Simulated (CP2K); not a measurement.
# B3LYP/6-31G(d) (spherical functions) run of C2H7NSi (SMILES C=C[SiH2]N)

Aim: the energy change on altering one bond length of C2H7NSi at B3LYP/6-31G* (spherical functions), from 2 runs. 

The calculation is run with CP2K 2026.2.

5 further runs of the same task are left out: 2 that didn't finish, 3 set aside as unsound or not needed. Runs told in other sessions of the task aren't counted.

## Step 1: Starting point

C2H7NSi has 11 atoms, charge 0, and is taken as a singlet. As SMILES, `C=C[SiH2]N`. Geometry: relaxed at PBE0-D4/def2-TZVP. This is one conformer, not always the lowest.

Bond lengths: C1–C2 1.330 Å, C2–Si3 1.865 Å, Si3–N4 1.715 Å, C1–H5 1.087 Å, C1–H6 1.087 Å, C2–H7 1.091 Å, Si3–H8 1.488 Å, Si3–H9 1.488 Å, N4–H10 1.006 Å, N4–H11 1.006 Å. Some angles: C1–C2–Si3 123.1°, C2–Si3–N4 114.9°, C1–C2–H7 118.1°, Si3–C2–H7 118.8°, C2–C1–H5 122.6°, C2–C1–H6 121.2°, C2–Si3–H8 108.4°, C2–Si3–H9 108.4°, N4–Si3–H8 107.9°, N4–Si3–H9 108.0°.

## Step 2: The energy at B3LYP/6-31G(d) (spherical functions)

The input, calc.inp:

```
&GLOBAL
 PROJECT_NAME calc
 RUN_TYPE ENERGY
 PRINT_LEVEL MEDIUM
&END GLOBAL

&FORCE_EVAL
 METHOD QS
 &DFT
  BASIS_SET_FILE_NAME ./6_31gs.basis
  POTENTIAL_FILE_NAME POTENTIAL
  CHARGE 0
  MULTIPLICITY 1
  &QS
   METHOD GAPW
   EPS_DEFAULT 1.0E-10
  &END QS
  &MGRID
   CUTOFF 280
   REL_CUTOFF 50
   NGRIDS 4
  &END MGRID
  &POISSON
   PERIODIC NONE
   POISSON_SOLVER MULTIPOLE
  &END POISSON
  &SCF
   SCF_GUESS ATOMIC
   EPS_SCF 1.0E-07
   MAX_SCF 150
   ADDED_MOS 3
   &DIAGONALIZATION
    ALGORITHM STANDARD
   &END DIAGONALIZATION
   &MIXING
    METHOD DIRECT_P_MIXING
    ALPHA 0.4
   &END MIXING
  &END SCF
  &XC
   &XC_FUNCTIONAL
    &HYB_GGA_XC_B3LYP
    &END HYB_GGA_XC_B3LYP
   &END XC_FUNCTIONAL
   &HF
    FRACTION 0.2
    &SCREENING
     EPS_SCHWARZ 1.0E-10
     SCREEN_ON_INITIAL_P F
    &END SCREENING
    &INTERACTION_POTENTIAL
     POTENTIAL_TYPE COULOMB
    &END INTERACTION_POTENTIAL
    &MEMORY
     MAX_MEMORY 1050
    &END MEMORY
   &END HF
  &END XC
  &PRINT
   &MOMENTS
    PERIODIC F
    REFERENCE COM
    MAX_MOMENT 1
   &END MOMENTS
   &MO ON
    ENERGIES T
    OCCUPATION_NUMBERS T
    NDIGITS 6
    &EACH
     QS_SCF 0
    &END EACH
    ADD_LAST NUMERIC
   &END MO
   &LOWDIN ON
   &END LOWDIN
   &HIRSHFELD OFF
   &END HIRSHFELD
  &END PRINT
 &END DFT
 &SUBSYS
  &CELL
   ABC [angstrom] 10.1 11.4 10.7
   PERIODIC NONE
  &END CELL
  &COORD
   C     -0.676100     1.337000    -0.945000
   C      0.089300     1.208600     0.135100
   Si     0.596500    -0.444500     0.832600
   N      0.002900    -1.803700    -0.028600
   H     -0.967100     2.304600    -1.344700
   H     -1.046800     0.465600    -1.479100
   H      0.433000     2.116700     0.631600
   H      0.099500    -0.536600     2.232600
   H      2.083200    -0.516700     0.836000
   H      0.404900    -2.086000    -0.906300
   H     -0.953800    -2.102100     0.056300
  &END COORD
  &TOPOLOGY
   &CENTER_COORDINATES
   &END CENTER_COORDINATES
  &END TOPOLOGY
  &KIND C
   BASIS_SET 6-31Gs
   POTENTIAL ALL
   LEBEDEV_GRID 194
   RADIAL_GRID 100
  &END KIND
  &KIND Si
   BASIS_SET 6-31Gs
   POTENTIAL ALL
   LEBEDEV_GRID 194
   RADIAL_GRID 100
  &END KIND
  &KIND N
   BASIS_SET 6-31Gs
   POTENTIAL ALL
   LEBEDEV_GRID 194
   RADIAL_GRID 100
  &END KIND
  &KIND H
   BASIS_SET 6-31Gs
   POTENTIAL ALL
   LEBEDEV_GRID 194
   RADIAL_GRID 100
  &END KIND
 &END SUBSYS
&END FORCE_EVAL
```

Started as:

```
$ OMP_NUM_THREADS=1 cp2k.psmp -i calc.inp > calc.out 2>&1
```

The program printed:

```text
CP2K| version string:                                       CP2K version 2026.2
[...]
 GLOBAL| Method name                                                        CP2K
[...]
 GLOBAL| Run type                                                         ENERGY
[...]
 DFT| Spin restricted Kohn-Sham (RKS) calculation                            RKS
 DFT| Multiplicity                                                             1
[...]
 DFT| Charge                                                                   0
[...]
 FUNCTIONAL| HYB_GGA_XC_B3LYP:
[...]
 QS| Method:                                                                GAPW
[...]
 QS| Density cutoff [a.u.]:                                                140.0
[...]
 QS| Relative density cutoff [a.u.]:                                        25.0
[...]
                             - Atoms:                                         11
[...]
                             - Spherical basis functions:                     74
[...]
 Number of electrons:                                                         40
[...]
     1 P_Mix/Diag. 0.40E+00    5.4     0.50261277      -425.2302825821 -4.25E+02
[...]
    14 DIIS/Diag.  0.12E-06    1.7     0.00000007      -424.6597576440 -8.53E-13
  *** SCF run converged in    14 steps ***
[...]
  Overlap energy of the core charge distribution:               0.00000833294847
  Self energy of the core charge distribution:               -241.55879493810028
  Core Hamiltonian energy:                                   -180.12898709090356
  Hartree energy:                                              78.18258113779329
  Exchange-correlation energy:                                -11.94790260346501
  Hartree-Fock Exchange energy:                                -7.97442620784419
[...]
                     Mulliken Population Analysis
 #  Atom  Element  Kind  Atomic population                           Net charge
       1     C        1          6.310380                             -0.310380
       2     C        1          6.245449                             -0.245449
       3     Si       2         13.458100                              0.541900
       4     N        3          7.867231                             -0.867231
       5     H        4          0.860811                              0.139189
       6     H        4          0.867099                              0.132901
       7     H        4          0.861188                              0.138812
       8     H        4          1.094075                             -0.094075
       9     H        4          1.093652                             -0.093652
      10     H        4          0.671007                              0.328993
      11     H        4          0.671008                              0.328992
 # Total charge                             40.000000                  0.000000
[...]
  Dipole moment [Debye]
    X= -0.8799525E+00 Y= -0.1470599E+00 Z= -0.1250388E+01  Total=      1.5360378
 ENERGY| Total FORCE_EVAL ( QS ) energy [hartree]           -424.659757644044703
[...]
```

It took 29 s on 1 thread of Arm Neoverse V1, shared host; peak memory 0.68 GiB.

## Step 3: The distorted shape

The input, molecule.xyz:

```xyz
11

C     -0.389062     1.426529    -0.970473
C      0.376338     1.298129     0.109627
Si     0.883538    -0.354971     0.807127
N      0.289938    -1.714171    -0.054073
H     -0.680062     2.394129    -1.370173
H     -0.759762     0.555129    -1.504573
H      0.720038     2.206229     0.606127
H      0.386538    -0.447071     2.207127
H      2.370238    -0.427171     0.810527
H      0.691938    -1.996471    -0.931773
H     -0.953800    -2.102100     0.056300
```

The input, gas.inp:

```
&global
    project_name gas
    run_type ENERGY
    print_level MEDIUM
&end global

&force_eval
    method Quickstep
    &dft
        basis_set_file_name ./6_31gs.basis
        potential_file_name POTENTIAL
        charge 0
        multiplicity 1
        ! Quickstep
        &qs
            method GAPW
            eps_default 1.0E-10
        &end qs
        &mgrid
            cutoff 280
            rel_cutoff 50
            ngrids 4
        &end mgrid
        ! isolated system
        &poisson
            periodic NONE
            poisson_solver MULTIPOLE
        &end poisson
        &scf
            scf_guess ATOMIC
            eps_scf 1.0E-06
            max_scf 50
            &ot ON
                minimizer CG
                preconditioner FULL_ALL
            &end ot
            &outer_scf
                eps_scf 1.0E-06
                max_scf 10
            &end outer_scf
        &end scf
        ! functional
        &xc
            &xc_functional
                &hyb_gga_xc_b3lyp
                &end hyb_gga_xc_b3lyp
            &end xc_functional
            &hf
                fraction 0.2
                &screening
                    eps_schwarz 1.0E-10
                    screen_on_initial_p F
                &end screening
                &interaction_potential
                    potential_type COULOMB
                &end interaction_potential
                &memory
                    max_memory 1050
                &end memory
            &end hf
        &end xc
        &print
            &moments
                periodic F
                reference COM
                max_moment 1
            &end moments
            &mo_cubes
                nlumo 1
                nhomo -1
                write_cube F
            &end mo_cubes
            &lowdin ON
            &end lowdin
            &hirshfeld OFF
            &end hirshfeld
            &mo_molden ON
                ndigits 8
                nlumo 1
            &end mo_molden
        &end print
    &end dft
    &subsys
        ! vacuum box
        &cell
            abc [angstrom] 10.3 11.5 10.7
            periodic NONE
        &end cell
        &topology
            coord_file_name molecule.xyz
            coord_file_format XYZ
            &center_coordinates
            &end center_coordinates
        &end topology
        &kind C
            basis_set 6-31Gs
            potential ALL
            lebedev_grid 194
            radial_grid 100
        &end kind
        &kind Si
            basis_set 6-31Gs
            potential ALL
            lebedev_grid 194
            radial_grid 100
        &end kind
        &kind N
            basis_set 6-31Gs
            potential ALL
            lebedev_grid 194
            radial_grid 100
        &end kind
        &kind H
            basis_set 6-31Gs
            potential ALL
            lebedev_grid 194
            radial_grid 100
        &end kind
    &end subsys
&end force_eval
```

Started as:

```
$ OMP_NUM_THREADS=1 cp2k.psmp gas.inp > gas.out
```

The program printed:

```text
CP2K| version string:                                       CP2K version 2026.2
[...]
 GLOBAL| Method name                                                        CP2K
[...]
 GLOBAL| Run type                                                         ENERGY
[...]
 DFT| Spin restricted Kohn-Sham (RKS) calculation                            RKS
 DFT| Multiplicity                                                             1
[...]
 DFT| Charge                                                                   0
[...]
 FUNCTIONAL| HYB_GGA_XC_B3LYP:
[...]
 QS| Method:                                                                GAPW
[...]
 QS| Density cutoff [a.u.]:                                                140.0
[...]
 QS| Relative density cutoff [a.u.]:                                        25.0
[...]
                             - Atoms:                                         11
[...]
                             - Spherical basis functions:                     74
[...]
 Number of electrons:                                                         40
[...]
     1 OT CG       0.15E+00    5.4     0.29751097      -409.1819143240 -4.09E+02
[...]
    43 OT CG       0.39E+00    1.7     0.00000091      -424.6185854489 -3.87E-10
  *** SCF run converged in    43 steps ***
[...]
  Overlap energy of the core charge distribution:               0.00000809490707
  Self energy of the core charge distribution:               -241.55879493810028
  Core Hamiltonian energy:                                   -180.40256727906223
  Hartree energy:                                              78.42143318472696
  Exchange-correlation energy:                                -11.87376453654108
  Hartree-Fock Exchange energy:                                -7.95173469297813
[...]
                     Mulliken Population Analysis
 #  Atom  Element  Kind  Atomic population                           Net charge
       1     C        1          6.310203                             -0.310203
       2     C        1          6.246346                             -0.246346
       3     Si       2         13.450362                              0.549638
       4     N        3          7.813111                             -0.813111
       5     H        4          0.861446                              0.138554
       6     H        4          0.865950                              0.134050
       7     H        4          0.861941                              0.138059
       8     H        4          1.094604                             -0.094604
       9     H        4          1.092593                             -0.092593
      10     H        4          0.667967                              0.332033
      11     H        4          0.735478                              0.264522
 # Total charge                             40.000000                  0.000000
[...]
  Dipole moment [Debye]
    X= -0.9346315E+00 Y= -0.1629183E+00 Z= -0.1237241E+01  Total=      1.5591163
[...]
 HOMO - LUMO gap [eV] :    6.622262
 ENERGY| Total FORCE_EVAL ( QS ) energy [hartree]           -424.618585448927433
[...]
```

Wall time 2.1 min (1 thread of Arm Neoverse V1, shared host); peak memory 0.68 GiB.

## Step 4: Outcome

At B3LYP/6-31G* (spherical functions):

| quantity | value |
| --- | --- |
| first shape: total energy | -424.65976 Eh |
| first shape: dipole moment | 1.54 D |
| first shape: HOMO energy | -6.76 eV |
| first shape: LUMO energy | 0.13 eV |
| first shape: HOMO–LUMO gap | 6.89 eV |
| distorted shape: total energy | -424.61859 Eh |
| distorted shape: dipole moment | 1.56 D |
| distorted shape: HOMO energy | -6.67 eV |
| distorted shape: LUMO energy | -0.04 eV |
| distorted shape: HOMO–LUMO gap | 6.62 eV |
| energy change with the N4–H11 bond stretched from 1.006 to 1.307 Å | 1.120 eV |

**Reading.** With the N4–H11 bond stretched from 1.006 to 1.307 Å the energy rises by 1.12 eV (26 kcal/mol). The first shape isn't relaxed at this level, so the change isn't measured from a minimum.
